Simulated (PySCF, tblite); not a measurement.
# C5H5NO: tautomers, part 2 of 4

tblite 0.8.0 and PySCF 2.14.0. Atoms count from 0. Earlier steps stand in the parts before.

### 13 Infrared spectrum with GFN2-xTB

What the job is given:

```
{"job": {"kind": "ir", "xc": "GFN2-xTB", "basis": "xTB"}, "charge": 0, "multiplicity": 1}
O      0.380459     2.382602     0.327522
C      0.256762     1.188460     0.157476
C      1.365850     0.303804    -0.187680
C      1.170538    -1.009675    -0.400522
N     -0.050536    -1.644394    -0.324435
C     -1.072939    -0.958077    -0.012052
C     -1.088240     0.496103     0.297252
H      2.342928     0.753167    -0.274834
H      1.984632    -1.673584    -0.659760
H     -2.018751    -1.486789     0.036256
H     -1.445276     0.641030     1.323634
H     -1.823030     1.005982    -0.334911
```

The log of the run:

```text
mode    cm-1     km/mol
  1      41.2     22.62
  2     196.0      0.28
  3     417.4      1.00
  4     448.9     12.29
  5     471.1      2.28
  6     505.2      1.16
  7     596.1      2.31
  8     757.3     19.06
  9     796.7      7.00
 10     810.3     10.07
 11     912.9     14.31
 12     927.7      7.41
 13     932.3     21.52
 14     993.8      9.72
 15    1037.1     19.40
 16    1066.4      2.07
 17    1171.4     24.80
 18    1191.5     20.71
 19    1275.0     20.07
 20    1299.9     10.23
 21    1340.5     28.39
 22    1362.5     52.16
 23    1566.6     70.32
 24    1669.8    110.35
 25    1719.5    417.51
 26    2920.1      0.33
 27    2954.1      0.61
 28    3026.4     24.52
 29    3062.2     17.24
 30    3101.0     13.42
ZPE 230.705  H(298)-E 248.983  G(298)-E 152.414 kJ/mol  S 323.89 J/(mol K)
```

Which atoms move in the most intense modes:

| cm⁻¹ | km/mol | atoms |
| --- | --- | --- |
| 41 | 22.6 | O0 22 %, C6 19 %, H11 14 %, H10 14 % |
| 1171 | 24.8 | H8 41 %, C1 28 % |
| 1340 | 28.4 | H8 24 %, C2 17 %, C3 17 % |
| 1362 | 52.2 | H11 43 %, H10 42 % |
| 1567 | 70.3 | C3 37 %, C2 37 %, C5 11 %, N4 10 % |
| 1670 | 110.3 | C5 43 %, N4 32 %, C2 10 % |
| 1720 | 417.5 | C1 61 %, O0 36 % |
| 3026 | 24.5 | H9 93 % |

### 14 Optimising the geometry at PBE0-D3(BJ)/def2-SVP

This step treats C₅H₅NO, `O=C1C=CN=CC1`.

Settings changed since step 13:

```diff
@@ -1,2 +1,2 @@
-{"job": {"kind": "ir", "xc": "GFN2-xTB", "basis": "xTB"}, "charge": 0, "multiplicity": 1}
+{"job": {"xc": "PBE0", "basis": "def2-SVP", "d3": "d3bj", "grid": 1, "kind": "geom"}, "charge": 0, "multiplicity": 1}
 O      0.380459     2.382602     0.327522
```

The log of the run:

```text
step   0  E = -322.87952253  max force = 0.012252
step   1  E = -322.88067484  max force = 0.002006
step   2  E = -322.88068722  max force = 0.000230
optimisation converged
```

Wall time 17 s (1 thread of Arm Neoverse V1, shared host); peak memory 0.5 GiB.

Along the way:

| step | energy from step 0 (eV) | largest force component (eV/Å) |
| --- | --- | --- |
| 0 | 0.0000 | 0.6300 |
| 1 | -0.0314 | 0.1032 |
| 2 | -0.0317 | 0.0118 |

Distances of close pairs at the start and the end, largest changes first:

| bond | before (Å) | after (Å) | change (Å) |
| --- | --- | --- | --- |
| C3–N4 | 1.378 | 1.396 | +0.018 |
| C5–H9 | 1.085 | 1.101 | +0.016 |
| C2–H7 | 1.079 | 1.092 | +0.013 |
| C3–H8 | 1.082 | 1.095 | +0.013 |
| C6–H10 | 1.096 | 1.106 | +0.010 |
| C6–H11 | 1.095 | 1.105 | +0.009 |
| C2–C3 | 1.345 | 1.352 | +0.007 |
| N4–C5 | 1.270 | 1.278 | +0.007 |

The next job starts from the end point, and lists it.

| at the end point | value |
| --- | --- |
| point group (found at 0.08 Å tolerance) | C1 |
| rotational constants (GHz, main isotopes) | 5.534, 2.699, 1.835 |
| dipole moment (D) | 1.76 |

### 15 Single point (C₅H₅NO, O=C1C=CN=CC1): PBE0-D3(BJ)/def2-TZVP

Geometry: PBE0-D3(BJ)/def2-SVP.

What the job is given:

```
{"job": {"kind": "sp", "xc": "PBE0", "basis": "def2-TZVP", "d3": "d3bj", "grid": 2}, "charge": 0, "multiplicity": 1}
O      0.371895     2.389663     0.302778
C      0.257731     1.193518     0.143955
C      1.375669     0.308035    -0.190026
C      1.171228    -1.013633    -0.389503
N     -0.059728    -1.666997    -0.307076
C     -1.085516    -0.968841    -0.002495
C     -1.082654     0.494102     0.286800
H      2.367449     0.755805    -0.282558
H      2.010104    -1.668797    -0.646007
H     -2.051987    -1.492666     0.056931
H     -1.451081     0.659557     1.316679
H     -1.827325     1.009305    -0.345748
```

The log of the run:

```text
coarse grid: 10680 points
cycle   1  E = -323.1042233881  dE =  1.244e+00  |g| = 8.352e-01  |ddm| = 2.913e+00
cycle   2  E = -322.2774404788  dE =  8.268e-01  |g| = 2.084e+00  |ddm| = 5.884e+00
cycle   3  E = -323.2341145132  dE = -9.567e-01  |g| = 2.365e-01  |ddm| = 5.180e+00
cycle   4  E = -323.2436131123  dE = -9.499e-03  |g| = 1.616e-01  |ddm| = 4.135e-01
cycle   5  E = -323.2488403870  dE = -5.227e-03  |g| = 6.338e-02  |ddm| = 1.752e-01
cycle   6  E = -323.2496972110  dE = -8.568e-04  |g| = 1.475e-02  |ddm| = 4.159e-02
cycle   7  E = -323.2497492450  dE = -5.203e-05  |g| = 3.150e-03  |ddm| = 2.371e-02
cycle   8  E = -323.2497517649  dE = -2.520e-06  |g| = 9.379e-04  |ddm| = 9.478e-03
final grid: 105104 points
cycle   9  E = -323.2362660121  dE = -4.307e-05  |g| = 1.085e-02  |ddm| = 6.676e-02
cycle  10  E = -323.2361971311  dE =  6.888e-05  |g| = 2.165e-02  |ddm| = 2.819e-02
cycle  11  E = -323.2362889760  dE = -9.184e-05  |g| = 2.011e-03  |ddm| = 2.452e-02
cycle  12  E = -323.2362897842  dE = -8.082e-07  |g| = 3.121e-04  |ddm| = 3.653e-03
cycle  13  E = -323.2362898060  dE = -2.182e-08  |g| = 8.605e-05  |ddm| = 3.236e-04
cycle  14  E = -323.2362898072  dE = -1.178e-09  |g| = 5.406e-05  |ddm| = 1.016e-04
converged SCF energy = -323.2362898072
```

Run time: 13 s. Hardware: 1 thread of Arm Neoverse V1, shared host; peak memory 0.7 GiB.

### 16 Single point (C₅H₅NO, O=C1C=CN=CC1): PBE0-D3(BJ)/def2-TZVP in tetrahydrofuran

Geometry: PBE0-D3(BJ)/def2-SVP.

Settings changed since step 15:

```diff
@@ -1,2 +1,2 @@
-{"job": {"kind": "sp", "xc": "PBE0", "basis": "def2-TZVP", "d3": "d3bj", "grid": 2}, "charge": 0, "multiplicity": 1}
+{"job": {"kind": "sp", "xc": "PBE0", "basis": "def2-TZVP", "d3": "d3bj", "grid": 2, "solvent": "tetrahydrofuran"}, "charge": 0, "multiplicity": 1}
 O      0.371895     2.389663     0.302778
```

The log of the run:

```text
final grid: 105104 points
cycle   1  E = -323.2466360563  dE = -7.661e-04  |g| = 6.154e-02  |ddm| = 3.311e-01
cycle   2  E = -323.2446483211  dE =  1.988e-03  |g| = 1.209e-01  |ddm| = 2.355e-01
cycle   3  E = -323.2473999190  dE = -2.752e-03  |g| = 4.966e-03  |ddm| = 1.374e-01
cycle   4  E = -323.2474034269  dE = -3.508e-06  |g| = 3.739e-03  |ddm| = 6.224e-03
cycle   5  E = -323.2474063498  dE = -2.923e-06  |g| = 7.187e-04  |ddm| = 2.960e-03
cycle   6  E = -323.2474064433  dE = -9.351e-08  |g| = 3.746e-04  |ddm| = 2.118e-03
cycle   7  E = -323.2474064729  dE = -2.958e-08  |g| = 1.311e-04  |ddm| = 4.038e-04
cycle   8  E = -323.2474064769  dE = -3.982e-09  |g| = 3.114e-05  |ddm| = 1.498e-04
converged SCF energy = -323.2474064769
```

Wall time 13 s (1 thread of Arm Neoverse V1, shared host); peak memory 0.76 GiB.

### 17 Tautomers: PBE0-D3(BJ)/def2-TZVP

This step combines the energies above: geometries from PBE0-D3(BJ)/def2-SVP, zero-point and thermal terms from GFN2-xTB.

What the job is given:

```
{"job": {"kind": "ta", "tautomers": ["O=C1C=CN=CC1", "Oc1ccncc1"], "geom": {"xc": "PBE0", "basis": "def2-SVP", "d3": "d3bj", "grid": 1}, "level": {"xc": "PBE0", "basis": "def2-TZVP", "d3": "d3bj", "solvents": ["tetrahydrofuran"]}}, "charge": 0, "multiplicity": 1}
O      2.630165     0.532873    -0.062919
C      1.432271     0.289860    -0.036170
C      0.397563     1.329168    -0.007716
C     -0.923160     1.022683     0.021412
N     -1.350536    -0.274426     0.025373
C     -0.452077    -1.302719     0.000462
C      0.883744    -1.070613    -0.029402
H      0.721151     2.371072    -0.010284
H     -1.707396     1.782540     0.043204
H     -2.340182    -0.475116     0.047746
H     -0.879084    -2.307953     0.006075
H      1.587126    -1.904339    -0.049139
```

Output (the driver's rows laid out field by field):

```text
tautomers, PBE0-D3(BJ)/def2-TZVP // PBE0-D3(BJ)/def2-SVP

row 1
  formula                 C5H5NO
  charge                  0
  multiplicity            1
  smiles                  O=c1cc[nH]cc1
  kept                    yes
  pieces                  1
  point_group             C2v
  electronic              0.0
  enthalpy                0.0
  free_energy             0.0
  solution                tetrahydrofuran 0.0
  share_gas               0.01502
  share_solution          tetrahydrofuran 0.9814

row 2
  formula                 C5H5NO
  charge                  0
  multiplicity            1
  smiles                  Oc1ccncc1
  kept                    yes
  pieces                  1
  point_group             Cs
  electronic              -8.04
  enthalpy                -9.39
  free_energy             -10.37
  solution                tetrahydrofuran 9.83
  share_gas               0.985
  share_solution          tetrahydrofuran 0.01861

row 3
  formula                 C5H5NO
  charge                  0
  multiplicity            1
  smiles                  O=C1C=CN=CC1
  kept                    yes
  pieces                  1
  point_group             C1
  electronic              81.45
  enthalpy                76.96
  free_energy             72.54
  solution                tetrahydrofuran 92.64
  share_gas               2.939e-15
  share_solution          tetrahydrofuran 5.781e-17
```

Run time: 2.4 min. Hardware: 1 thread of Arm Neoverse V1, shared host; peak memory 0.76 GiB.

Energies above the first form (kJ/mol, gas phase, 298 K for the thermal columns):

| no. | tautomer | electronic | enthalpy | free energy |
| --- | --- | --- | --- | --- |
| form 0 | O=c1cc[nH]cc1 | 0.0 | 0.0 | 0.0 |
| form 1 | Oc1ccncc1 | -8.0 | -9.4 | -10.4 |
| form 2 | O=C1C=CN=CC1 | 81.5 | 77.0 | 72.5 |

Free energies in a continuum (kJ/mol, same sign): tetrahydrofuran: form 0 0.0, form 1 9.8, form 2 92.6.

Shares at 298 K in the gas phase: 0: 2 %, 1: 98 %, 2: 0 %.

### 18 Single point (C5H5NO): PBE0-D3(BJ)/def2-SV(P)

Geometry: PBE0-D3(BJ)/def2-SVP.

Settings changed since step 17:

```diff
@@ -1,2 +1,2 @@
-{"job": {"kind": "ta", "tautomers": ["O=C1C=CN=CC1", "Oc1ccncc1"], "geom": {"xc": "PBE0", "basis": "def2-SVP", "d3": "d3bj", "grid": 1}, "level": {"xc": "PBE0", "basis": "def2-TZVP", "d3": "d3bj", "solvents": ["tetrahydrofuran"]}}, "charge": 0, "multiplicity": 1}
+{"job": {"kind": "sp", "xc": "PBE0", "basis": "def2-SV(P)", "d3": "d3bj", "grid": 2}, "charge": 0, "multiplicity": 1}
 O      2.630165     0.532873    -0.062919
```

The log of the run:

```text
coarse grid: 10680 points
cycle   1  E = -322.6667677071  dE =  1.370e+00  |g| = 8.638e-01  |ddm| = 3.943e+00
cycle   2  E = -318.8867129485  dE =  3.780e+00  |g| = 3.038e+00  |ddm| = 8.782e+00
cycle   3  E = -322.7929883520  dE = -3.906e+00  |g| = 4.114e-01  |ddm| = 8.737e+00
cycle   4  E = -322.8363265756  dE = -4.334e-02  |g| = 2.503e-01  |ddm| = 7.034e-01
cycle   5  E = -322.8480135315  dE = -1.169e-02  |g| = 9.870e-02  |ddm| = 3.143e-01
cycle   6  E = -322.8500846544  dE = -2.071e-03  |g| = 2.756e-02  |ddm| = 1.255e-01
cycle   7  E = -322.8502813428  dE = -1.967e-04  |g| = 4.489e-03  |ddm| = 3.516e-02
cycle   8  E = -322.8502851469  dE = -3.804e-06  |g| = 1.627e-03  |ddm| = 8.746e-03
final grid: 105104 points
cycle   9  E = -322.8983616185  dE =  5.217e-06  |g| = 1.328e-02  |ddm| = 2.704e-02
cycle  10  E = -322.8982261337  dE =  1.355e-04  |g| = 2.833e-02  |ddm| = 5.006e-02
cycle  11  E = -322.8984000168  dE = -1.739e-04  |g| = 1.571e-03  |ddm| = 3.764e-02
cycle  12  E = -322.8984006447  dE = -6.279e-07  |g| = 3.267e-04  |ddm| = 2.491e-03
cycle  13  E = -322.8984006637  dE = -1.894e-08  |g| = 1.628e-04  |ddm| = 4.480e-04
cycle  14  E = -322.8984006707  dE = -7.065e-09  |g| = 2.376e-05  |ddm| = 1.896e-04
converged SCF energy = -322.8984006707
```

Run time: 3.8 s. Hardware: 1 thread of Arm Neoverse V1, shared host; peak memory 0.59 GiB.

### 19 Single point (C₅H₅NO, Oc1ccncc1): PBE0-D3(BJ)/def2-SV(P)

Geometry: PBE0-D3(BJ)/def2-SVP.

What the job is given:

```
{"job": {"kind": "sp", "xc": "PBE0", "basis": "def2-SV(P)", "d3": "d3bj", "grid": 2}, "charge": 0, "multiplicity": 1}
O      2.175528    -0.674761    -0.003510
C      0.889064    -0.293714    -0.004708
C     -0.101658    -1.279824    -0.035383
C     -1.432070    -0.876674    -0.035391
N     -1.832261     0.394466    -0.007793
C     -0.881675     1.322965     0.020801
C      0.483482     1.044027     0.023947
H      2.742091     0.104617     0.018751
H      0.179673    -2.333633    -0.058950
H     -2.223052    -1.635104    -0.059543
H     -1.216188     2.366799     0.043445
H      1.216327     1.855748     0.048588
```

The log of the run:

```text
coarse grid: 10680 points
cycle   1  E = -322.7773556306  dE =  1.274e+00  |g| = 5.810e-01  |ddm| = 3.985e+00
cycle   2  E = -322.7348707601  dE =  4.248e-02  |g| = 7.632e-01  |ddm| = 1.421e+00
cycle   3  E = -322.8459884211  dE = -1.111e-01  |g| = 1.053e-01  |ddm| = 8.186e-01
cycle   4  E = -322.8481932890  dE = -2.205e-03  |g| = 4.201e-02  |ddm| = 1.267e-01
cycle   5  E = -322.8485987897  dE = -4.055e-04  |g| = 1.455e-02  |ddm| = 6.060e-02
cycle   6  E = -322.8486516284  dE = -5.284e-05  |g| = 4.481e-03  |ddm| = 2.056e-02
cycle   7  E = -322.8486559857  dE = -4.357e-06  |g| = 1.222e-03  |ddm| = 5.314e-03
final grid: 105104 points
cycle   8  E = -322.8962426270  dE = -1.675e-05  |g| = 8.171e-03  |ddm| = 2.929e-02
cycle   9  E = -322.8962243014  dE =  1.833e-05  |g| = 1.250e-02  |ddm| = 1.996e-02
cycle  10  E = -322.8962576128  dE = -3.331e-05  |g| = 1.268e-03  |ddm| = 1.257e-02
cycle  11  E = -322.8962580061  dE = -3.933e-07  |g| = 3.388e-04  |ddm| = 1.649e-03
cycle  12  E = -322.8962580328  dE = -2.671e-08  |g| = 1.052e-04  |ddm| = 4.419e-04
cycle  13  E = -322.8962580355  dE = -2.645e-09  |g| = 1.996e-05  |ddm| = 1.281e-04
converged SCF energy = -322.8962580355
```

Wall time 3.8 s (1 thread of Arm Neoverse V1, shared host); peak memory 0.59 GiB.

### 20 Single point (C5H5NO, O=C1C=CN=CC1): PBE0-D3(BJ)/def2-SV(P)

Geometry: PBE0-D3(BJ)/def2-SVP.

What the job is given:

```
{"job": {"kind": "sp", "xc": "PBE0", "basis": "def2-SV(P)", "d3": "d3bj", "grid": 2}, "charge": 0, "multiplicity": 1}
O      0.371895     2.389663     0.302778
C      0.257731     1.193518     0.143955
C      1.375669     0.308035    -0.190026
C      1.171228    -1.013633    -0.389503
N     -0.059728    -1.666997    -0.307076
C     -1.085516    -0.968841    -0.002495
C     -1.082654     0.494102     0.286800
H      2.367449     0.755805    -0.282558
H      2.010104    -1.668797    -0.646007
H     -2.051987    -1.492666     0.056931
H     -1.451081     0.659557     1.316679
H     -1.827325     1.009305    -0.345748
```

The log of the run:

```text
coarse grid: 10680 points
cycle   1  E = -322.6709339521  dE =  1.221e+00  |g| = 8.185e-01  |ddm| = 3.950e+00
cycle   2  E = -320.9291972005  dE =  1.742e+00  |g| = 2.555e+00  |ddm| = 3.329e+00
cycle   3  E = -322.7687177353  dE = -1.840e+00  |g| = 4.121e-01  |ddm| = 3.069e+00
cycle   4  E = -322.8103164277  dE = -4.160e-02  |g| = 1.890e-01  |ddm| = 7.582e-01
cycle   5  E = -322.8166283793  dE = -6.312e-03  |g| = 1.018e-01  |ddm| = 2.350e-01
cycle   6  E = -322.8189877597  dE = -2.359e-03  |g| = 2.041e-02  |ddm| = 9.559e-02
cycle   7  E = -322.8190864989  dE = -9.874e-05  |g| = 5.100e-03  |ddm| = 3.498e-02
cycle   8  E = -322.8190923238  dE = -5.825e-06  |g| = 2.314e-03  |ddm| = 1.381e-02
final grid: 105104 points
cycle   9  E = -322.8688455595  dE =  1.539e-06  |g| = 1.309e-02  |ddm| = 2.554e-02
cycle  10  E = -322.8687405204  dE =  1.050e-04  |g| = 2.636e-02  |ddm| = 3.998e-02
cycle  11  E = -322.8688813760  dE = -1.409e-04  |g| = 2.006e-03  |ddm| = 3.007e-02
cycle  12  E = -322.8688823020  dE = -9.260e-07  |g| = 2.964e-04  |ddm| = 2.899e-03
cycle  13  E = -322.8688823194  dE = -1.739e-08  |g| = 1.431e-04  |ddm| = 4.067e-04
cycle  14  E = -322.8688823249  dE = -5.531e-09  |g| = 2.448e-05  |ddm| = 1.833e-04
converged SCF energy = -322.8688823249
```

Run time: 3.8 s. Hardware: 1 thread of Arm Neoverse V1, shared host; peak memory 0.59 GiB.

### 21 Tautomers: PBE0-D3(BJ)/def2-SV(P)

This step combines the energies above: geometries from PBE0-D3(BJ)/def2-SVP, zero-point and thermal terms from GFN2-xTB.

What the job is given:

```
{"job": {"kind": "ta", "tautomers": ["O=C1C=CN=CC1", "Oc1ccncc1"], "geom": {"xc": "PBE0", "basis": "def2-SVP", "d3": "d3bj", "grid": 1}, "level": {"xc": "PBE0", "basis": "def2-SV(P)", "d3": "d3bj"}}, "charge": 0, "multiplicity": 1}
O      2.630165     0.532873    -0.062919
C      1.432271     0.289860    -0.036170
C      0.397563     1.329168    -0.007716
C     -0.923160     1.022683     0.021412
N     -1.350536    -0.274426     0.025373
C     -0.452077    -1.302719     0.000462
C      0.883744    -1.070613    -0.029402
H      0.721151     2.371072    -0.010284
H     -1.707396     1.782540     0.043204
H     -2.340182    -0.475116     0.047746
H     -0.879084    -2.307953     0.006075
H      1.587126    -1.904339    -0.049139
```

Output (the driver's rows laid out field by field):

```text
tautomers, PBE0-D3(BJ)/def2-SV(P) // PBE0-D3(BJ)/def2-SVP

row 1
  formula                 C5H5NO
  charge                  0
  multiplicity            1
  smiles                  O=c1cc[nH]cc1
  kept                    yes
  pieces                  1
  point_group             C2v
  electronic              0.0
  enthalpy                0.0
  free_energy             0.0
  share_gas               0.791

row 2
  formula                 C5H5NO
  charge                  0
  multiplicity            1
  smiles                  Oc1ccncc1
  kept                    yes
  pieces                  1
  point_group             Cs
  electronic              5.63
  enthalpy                4.28
  free_energy             3.3
  share_gas               0.209

row 3
  formula                 C5H5NO
  charge                  0
  multiplicity            1
  smiles                  O=C1C=CN=CC1
  kept                    yes
  pieces                  1
  point_group             C1
  electronic              77.5
  enthalpy                73.02
  free_energy             68.6
  share_gas               7.586e-13
```

Wall time 11 s (1 thread of Arm Neoverse V1, shared host); peak memory 0.59 GiB.

Energies above the first form (kJ/mol, gas phase, 298 K for the thermal columns):

| no. | tautomer | electronic | enthalpy | free energy |
| --- | --- | --- | --- | --- |
| form 0 | O=c1cc[nH]cc1 | 0.0 | 0.0 | 0.0 |
| form 1 | Oc1ccncc1 | 5.6 | 4.3 | 3.3 |
| form 2 | O=C1C=CN=CC1 | 77.5 | 73.0 | 68.6 |

Shares at 298 K in the gas phase: 0: 79 %, 1: 21 %, 2: 0 %.

### 22 Single point (C5H5NO): PBE0-D3(BJ)/6-31+G*

Geometry: PBE0-D3(BJ)/def2-SVP.

Settings changed since step 21:

```diff
@@ -1,2 +1,2 @@
-{"job": {"kind": "ta", "tautomers": ["O=C1C=CN=CC1", "Oc1ccncc1"], "geom": {"xc": "PBE0", "basis": "def2-SVP", "d3": "d3bj", "grid": 1}, "level": {"xc": "PBE0", "basis": "def2-SV(P)", "d3": "d3bj"}}, "charge": 0, "multiplicity": 1}
+{"job": {"kind": "sp", "xc": "PBE0", "basis": "6-31+G*", "d3": "d3bj", "grid": 2}, "charge": 0, "multiplicity": 1}
 O      2.630165     0.532873    -0.062919
```

The log of the run:

```text
coarse grid: 10680 points
cycle   1  E = -323.0416278716  dE =  1.422e+00  |g| = 8.332e-01  |ddm| = 4.574e+00
cycle   2  E = -319.5523764092  dE =  3.489e+00  |g| = 2.964e+00  |ddm| = 4.098e+02
cycle   3  E = -323.1693644516  dE = -3.617e+00  |g| = 3.720e-01  |ddm| = 4.095e+02
cycle   4  E = -323.2047584248  dE = -3.539e-02  |g| = 2.176e-01  |ddm| = 1.440e+00
cycle   5  E = -323.2140096500  dE = -9.251e-03  |g| = 8.522e-02  |ddm| = 4.048e-01
cycle   6  E = -323.2154991575  dE = -1.490e-03  |g| = 2.644e-02  |ddm| = 1.362e-01
cycle   7  E = -323.2156784467  dE = -1.793e-04  |g| = 4.283e-03  |ddm| = 7.431e-02
cycle   8  E = -323.2156822485  dE = -3.802e-06  |g| = 1.444e-03  |ddm| = 1.979e-02
final grid: 105104 points
cycle   9  E = -323.1529771545  dE = -4.722e-06  |g| = 1.288e-02  |ddm| = 1.051e-01
cycle  10  E = -323.1528536968  dE =  1.235e-04  |g| = 2.731e-02  |ddm| = 7.387e-02
cycle  11  E = -323.1530129451  dE = -1.592e-04  |g| = 2.044e-03  |ddm| = 7.011e-02
cycle  12  E = -323.1530139899  dE = -1.045e-06  |g| = 3.565e-04  |ddm| = 1.338e-02
cycle  13  E = -323.1530140123  dE = -2.239e-08  |g| = 1.999e-04  |ddm| = 1.171e-03
cycle  14  E = -323.1530140228  dE = -1.052e-08  |g| = 4.646e-05  |ddm| = 4.554e-04
cycle  15  E = -323.1530140232  dE = -3.870e-10  |g| = 1.834e-05  |ddm| = 1.086e-04
converged SCF energy = -323.1530140232
```

It took 6 s on 1 thread of Arm Neoverse V1, shared host; peak memory 0.56 GiB.

### 23 Single point (C₅H₅NO, Oc1ccncc1): PBE0-D3(BJ)/6-31+G*

Geometry: PBE0-D3(BJ)/def2-SVP.

What the job is given:

```
{"job": {"kind": "sp", "xc": "PBE0", "basis": "6-31+G*", "d3": "d3bj", "grid": 2}, "charge": 0, "multiplicity": 1}
O      2.175528    -0.674761    -0.003510
C      0.889064    -0.293714    -0.004708
C     -0.101658    -1.279824    -0.035383
C     -1.432070    -0.876674    -0.035391
N     -1.832261     0.394466    -0.007793
C     -0.881675     1.322965     0.020801
C      0.483482     1.044027     0.023947
H      2.742091     0.104617     0.018751
H      0.179673    -2.333633    -0.058950
H     -2.223052    -1.635104    -0.059543
H     -1.216188     2.366799     0.043445
H      1.216327     1.855748     0.048588
```

The log of the run:

```text
coarse grid: 10680 points
cycle   1  E = -323.1496564968  dE =  1.326e+00  |g| = 5.578e-01  |ddm| = 4.812e+00
cycle   2  E = -323.1071529909  dE =  4.250e-02  |g| = 7.453e-01  |ddm| = 4.372e+00
cycle   3  E = -323.2146427083  dE = -1.075e-01  |g| = 1.055e-01  |ddm| = 2.626e+00
cycle   4  E = -323.2168402779  dE = -2.198e-03  |g| = 4.112e-02  |ddm| = 2.888e-01
cycle   5  E = -323.2172265576  dE = -3.863e-04  |g| = 1.422e-02  |ddm| = 1.478e-01
cycle   6  E = -323.2172760046  dE = -4.945e-05  |g| = 4.831e-03  |ddm| = 4.634e-02
cycle   7  E = -323.2172812374  dE = -5.233e-06  |g| = 1.106e-03  |ddm| = 1.131e-02
final grid: 105104 points
cycle   8  E = -323.1538659817  dE = -2.544e-05  |g| = 8.011e-03  |ddm| = 1.331e-01
cycle   9  E = -323.1538485480  dE =  1.743e-05  |g| = 1.217e-02  |ddm| = 4.966e-02
cycle  10  E = -323.1538810798  dE = -3.253e-05  |g| = 1.526e-03  |ddm| = 2.710e-02
cycle  11  E = -323.1538816434  dE = -5.636e-07  |g| = 3.608e-04  |ddm| = 5.352e-03
cycle  12  E = -323.1538816715  dE = -2.811e-08  |g| = 1.505e-04  |ddm| = 1.263e-03
cycle  13  E = -323.1538816769  dE = -5.426e-09  |g| = 2.717e-05  |ddm| = 4.732e-04
converged SCF energy = -323.1538816769
```

Run time: 5.8 s. Hardware: 1 thread of Arm Neoverse V1, shared host; peak memory 0.56 GiB.

(Part 2 of 4 ends here.)
